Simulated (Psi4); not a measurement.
# CCSD/def2-SVPD run of SiHF3 (SMILES F[SiH](F)F)

Aim: the energy change on altering one bond length of SiHF3 at CCSD/def2-SVPD, from 2 runs. 

The results are computed with Psi4 1.11.

3 further runs of the same task are left out: 3 set aside as unsound or not needed.

## 1. Starting point

SiHF3 has 5 atoms, charge 0, and is taken as a singlet. As SMILES, `F[SiH](F)F`. Geometry: relaxed at PBE0-D4/def2-TZVP.

Bond lengths: F1–Si2 1.573 Å, Si2–F3 1.573 Å, Si2–F4 1.573 Å, Si2–H5 1.461 Å. Angles: F1–Si2–F3 108.3°, F1–Si2–F4 108.3°, F3–Si2–F4 108.3°, F1–Si2–H5 110.7°, F3–Si2–H5 110.7°, F4–Si2–H5 110.7°.

## 2. A single-point energy at CCSD/def2-SVPD

Input file input.in:

```
memory 1.6 GB

molecule {
  F
  Si 1 r2
  F 2 r3 1 a3
  F 2 r4 3 a4 1 d4
  H 2 r5 3 a5 4 d5

  r2 = 1.573002
  r3 = 1.572886
  a3 = 108.25026
  r4 = 1.572896
  a4 = 108.25417
  d4 = 117.13177
  r5 = 1.461334
  a5 = 110.66611
  d5 = 121.43487
  symmetry c1
  no_reorient
  no_com
}

set puream true
set e_convergence 1e-09
set d_convergence 1e-08
set scf_type pk
set num_frozen_docc 8

e = energy('ccsd/def2-SVPD')
```

Command:

```
$ psi4 -i input.in -o input.out -n 1
```

input.out:

```text
[...]
  Running in c1 symmetry.
[...]
  Nuclear repulsion =  188.407849821203115
[...]
  Multiplicity = 1
[...]
  Nalpha       = 21
  Nbeta        = 21
[...]
    Number of basis functions: 101
[...]
   @RHF iter   1:  -587.62649902823807   -7.56433e-01   4.79819e-03 DIIS/ADIIS
[...]
   @RHF iter  10:  -587.71006357810529   -6.82121e-13   3.26868e-09 DIIS
[...]
    Orbital Energies [Eh]
    ---------------------
    Doubly Occupied:
       1A    -68.913355     2A    -26.326252     3A    -26.326230
       4A    -26.326208     5A     -6.264619     6A     -4.378044
       7A     -4.378042     8A     -4.375374     9A     -1.629131
      10A     -1.598422    11A     -1.598388    12A     -0.841501
      13A     -0.763465    14A     -0.763451    15A     -0.744927
      16A     -0.710479    17A     -0.710477    18A     -0.683765
      19A     -0.683747    20A     -0.667611    21A     -0.566830
[...]
  @RHF Final Energy:  -587.71006357810529
   => Energetics <=
    Nuclear Repulsion Energy =            188.4078498212031150
    One-Electron Energy =               -1193.7351883080416428
    Two-Electron Energy =                 417.6172749087331226
    Total Energy =                       -587.7100635781052915
[...]
 Multipole Moments:
 ------------------------------------------------------------------------------------
     Multipole            Electronic (a.u.)      Nuclear  (a.u.)        Total (a.u.)
 ------------------------------------------------------------------------------------
 L = 1.  Multiply by 2.5417464519 to convert [e a0] to [Debye]
 Dipole X            :         -1.3232972            1.8238159            0.5005186
 Dipole Y            :         -0.8088616            1.1147728            0.3059112
 Dipole Z            :         -0.5847459            0.8062488            0.2215029
 Magnitude           :                                                    0.6270280
[...]
      * MP2 total energy                      = -588.389525519356766
[...]
      * CCSD total energy                     = -588.401365811558321
[...]
```

It took 38 s on 1 thread of AMD EPYC 7R43 (Zen 3), shared host; peak memory 0.83 GiB.

## 3. The distorted shape at the same level

Input file job.py:

```python
import psi4

psi4.set_memory('1600 MB')
psi4.set_num_threads(1)
psi4.set_output_file('output.dat', False)

m = psi4.geometry("""
F      0.196830     1.435823     2.409794
Si     0.684630     1.519723     0.916694
F      0.046830     2.799423     0.261294
F     -0.495900    -1.263300    -0.767200
H      2.143330     1.580423     0.853394
symmetry c1
no_reorient
no_com
""")

psi4.set_options({
    'basis': 'def2-SVPD',
    'puream': True,
    'e_convergence': 1e-09,
    'd_convergence': 1e-08,
    'scf_type': 'pk',
    'num_frozen_docc': 8,
})

e, wfn = psi4.energy('ccsd', return_wfn=True)
print(f'ccsd energy: {e:.10f} Eh')
for k, v in sorted(psi4.core.scalar_variables().items()):
    print(f'{k:45s} {v:18.10f}')
```

Command:

```
$ python job.py
```

output.dat:

```text
[...]
  Running in c1 symmetry.
[...]
  Nuclear repulsion =  151.166411406034456
[...]
  Multiplicity = 1
[...]
  Nalpha       = 21
  Nbeta        = 21
[...]
    Number of basis functions: 101
[...]
   @RHF iter   1:  -587.22064717865089   -1.00437e+00   6.63866e-03 DIIS/ADIIS
[...]
   @RHF iter  15:  -587.42131914729964   -1.15961e-11   4.10422e-09 DIIS
[...]
    Orbital Energies [Eh]
    ---------------------
    Doubly Occupied:
       1A    -69.064104     2A    -26.429228     3A    -26.429188
       4A    -26.094554     5A     -6.410717     6A     -4.522796
       7A     -4.522478     8A     -4.520027     9A     -1.715127
      10A     -1.693744    11A     -1.291464    12A     -0.919677
      13A     -0.844219    14A     -0.827374    15A     -0.809347
      16A     -0.782148    17A     -0.771395    18A     -0.693290
      19A     -0.432378    20A     -0.432375    21A     -0.391895
[...]
  @RHF Final Energy:  -587.42131914729964
   => Energetics <=
    Nuclear Repulsion Energy =            151.1664114060344559
    One-Electron Energy =               -1117.9804147343077148
    Two-Electron Energy =                 379.3926841809735606
    Total Energy =                       -587.4213191472996414
[...]
 Multipole Moments:
 ------------------------------------------------------------------------------------
     Multipole            Electronic (a.u.)      Nuclear  (a.u.)        Total (a.u.)
 ------------------------------------------------------------------------------------
 L = 1.  Multiply by 2.5417464519 to convert [e a0] to [Debye]
 Dipole X            :        -15.7963234           17.8730108            2.0766874
 Dipole Y            :        -90.4939759           93.7380862            3.2441103
 Dipole Z            :        -56.3315955           58.2453314            1.9137359
 Magnitude           :                                                    4.3010775
[...]
      * MP2 total energy                      = -588.141387845266649
[...]
      * CCSD total energy                     = -588.149642204378893
```

Standard output:

```text
ccsd energy: -588.1496422044 Eh
CC D1 DIAGNOSTIC                                    0.3629229327
CC D2 DIAGNOSTIC                                    0.3727394191
CC NEW D1 DIAGNOSTIC                                0.3629229327
CC T1 DIAGNOSTIC                                    0.0722279728
CCSD CORRELATION ENERGY                            -0.7283230571
CCSD DOUBLES ENERGY                                -0.7283230571
CCSD ITERATIONS                                    34.0000000000
CCSD OPPOSITE-SPIN CORRELATION ENERGY              -0.5610648529
CCSD SAME-SPIN CORRELATION ENERGY                  -0.1672582042
CCSD SINGLES ENERGY                                 0.0000000000
CCSD TOTAL ENERGY                                -588.1496422044
CURRENT CORRELATION ENERGY                         -0.7283230571
CURRENT ENERGY                                   -588.1496422044
CURRENT REFERENCE ENERGY                         -587.4213191473
DD SOLVATION ENERGY                                 0.0000000000
HF KINETIC ENERGY                                 586.1872827983
HF POTENTIAL ENERGY                             -1173.6086019456
HF TOTAL ENERGY                                  -587.4213191473
HF VIRIAL RATIO                                     2.0021051913
MP2 CORRELATION ENERGY                             -0.7200686980
MP2 DOUBLES ENERGY                                 -0.7200686980
MP2 OPPOSITE-SPIN CORRELATION ENERGY               -0.5257689563
MP2 SAME-SPIN CORRELATION ENERGY                   -0.1942997417
MP2 SINGLES ENERGY                                 -0.0000000000
MP2 TOTAL ENERGY                                 -588.1413878453
NUCLEAR REPULSION ENERGY                          151.1664114060
ONE-ELECTRON ENERGY                             -1117.9804147343
PCM POLARIZATION ENERGY                             0.0000000000
PE ENERGY                                           0.0000000000
SCF ITERATION ENERGY                             -587.4213191473
SCF ITERATIONS                                     15.0000000000
SCF TOTAL ENERGY                                 -587.4213191473
TWO-ELECTRON ENERGY                               379.3926841810
```

Run time: 65 s. Hardware: 1 thread of AMD EPYC 7R43 (Zen 3), shared host; peak memory 0.83 GiB.

## 4. What came out

Level: CCSD/def2-SVPD, 8 core orbitals frozen.

| quantity | value |
| --- | --- |
| first shape: total energy | -588.40137 Eh |
| first shape: HOMO energy (Hartree–Fock orbitals) | -15.42 eV |
| first shape: LUMO energy (Hartree–Fock orbitals) | 2.39 eV |
| first shape: HOMO–LUMO gap (Hartree–Fock orbitals) | 17.82 eV |
| first shape: correlation energy (8 core orbitals frozen) | -691.3 mEh |
| first shape: T1 diagnostic | 0.014 |
| distorted shape: total energy | -588.14964 Eh |
| distorted shape: HOMO energy (Hartree–Fock orbitals) | -10.66 eV |
| distorted shape: LUMO energy (Hartree–Fock orbitals) | -3.09 eV |
| distorted shape: HOMO–LUMO gap (Hartree–Fock orbitals) | 7.57 eV |
| distorted shape: correlation energy (8 core orbitals frozen) | -728.3 mEh |
| distorted shape: T1 diagnostic | 0.072 |
| energy change with the Si2–F4 bond stretched from 1.573 to 3.460 Å | 6.850 eV |

In words: One bond (distorted shape) is far stretched, which a spin-restricted single reference describes badly; a broken-symmetry solution may lie lower. With the Si2–F4 bond stretched from 1.573 to 3.460 Å the energy rises by 6.85 eV (661 kJ/mol). The first shape isn't relaxed at this level, so the change isn't measured from a minimum. A restricted reference can't describe the breaking bond well at this length. The T1 diagnostic (distorted shape) of 0.072 is above the customary mark for such species, so a single reference may not serve.
